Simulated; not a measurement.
# CuP: test of scalar relativity in Python

The task is a test of scalar relativity, for CuP.

All numbers are computed with the Python package of the program. The levels of theory stand in the script.

### Step 1. The system

Bond lengths: Cu1–P2 2.200 Å.

The script holds or builds the structure itself.

### Step 2. The code

File x2c_cup.py:

```python
"""Scalar relativity in CuP."""

import warnings

import dft as az
from ase import Atoms
import numpy as np

FUNCTIONAL = "b3lyp"
VDW = "d4"

warnings.simplefilter("ignore", az.DeckWarning)

atoms = Atoms(["Cu", "P"], positions=[
    (0.0, 0.0, 0.0),
    (0.0, 0.0, 2.2),
])
mol = az.Crystal.molecule_from_ase(atoms)

base = (
    mol.calculation()
    .functional(FUNCTIONAL, dispersion=VDW)
    .spin("collinear", total=2)
    .forces()
)
# a set contracted for a scalar-relativistic Hamiltonian goes with the relativistic run
sets = {"none": "cc-pVTZ", "scalar": "cc-pVTZ-DK"}
found = {kind: base.basis(gaussian=basis).pseudopotentials(relativity=kind).run(threads=1, backend="cpu").report for kind, basis in sets.items()}
for kind, each in found.items():
    dipole = 4.803205 * np.linalg.norm(each["charge_distribution"]["dipole_moment_e_ang"])
    print(f"{kind:7s} E = {each['free_energy_ev']:.4f} eV  dipole {dipole:.3f} D  largest force component {np.abs(each['forces_ev_ang']).max():.4f} eV/A")
print(f"relativity lowers the total energy by {found['none']['free_energy_ev'] - found['scalar']['free_energy_ev']:.3f} eV")
```

### Step 3. The calls as engine input

The package turns the script's settings into the engine's input (first run):

```yaml
crystal:
  periodic: [false, false, false]
  atoms:
    - { symbol: Cu, position_ang: [0.0, 0.0, 0.0] }
    - { symbol: P, position_ang: [0.0, 0.0, 2.2] }
basis:
  gaussian:
    orbitals: cc-pVTZ
hamiltonian:
  xc: b3lyp
  dispersion: d4
  pseudopotentials:
    relativity: none
magnetization:
  spin_polarized: true
  initial_magnetization: 2.0
output:
  forces: true
```

### Step 4. Launch

Started as:

```console
$ python x2c_cup.py
```

Log:

```text
none    E = -53931.6118 eV  dipole 2.726 D  largest force component 0.3685 eV/A
scalar  E = -54341.9783 eV  dipole 2.488 D  largest force component 0.6524 eV/A
relativity lowers the total energy by 410.366 eV
```

It took 9.5 s on 1 thread of Arm Neoverse V2, shared host; peak memory 0.31 GiB.

### Step 5. What changed from run to run

The engine's inputs for the other runs:

Run 2, against run 1:

```diff
@@ -8 +8 @@
-    orbitals: cc-pVTZ
+    orbitals: cc-pVTZ-DK
@@ -13 +13 @@
-    relativity: none
+    relativity: scalar
```

### Step 6. The runs side by side

One row for each of the 2 runs:

```
run       basis  relativity  energy (eV)  <S²>  SCF cycles  CPU time (s)
  1     cc-pVTZ        none  -53931.6118  2.01          18           4.4
  2  cc-pVTZ-DK      scalar  -54341.9783  2.01          20           4.7
```

### Step 7. Summary of results

| quantity | value |
| --- | --- |
| relativistic lowering of the total energy | 410.366 eV |
| runs compared | 2 |

What this shows: The total moves by -410.4 eV, nearly all in the cores, and the dipole from 2.73 to 2.49 D. Caveats:
- The geometry is a force-field or estimated start, not a minimum of this method. The basis set changes with the Hamiltonian (a set recontracted for scalar relativity), and most of the change in the total lies in the cores.
- The species is open-shell (spin multiplicity 3).
- b3lyp holds the VWN-RPA fit, as in Gaussian; the form of ORCA and Turbomole is b3lyp5.
- The spin state was assumed, and another may lie lower.
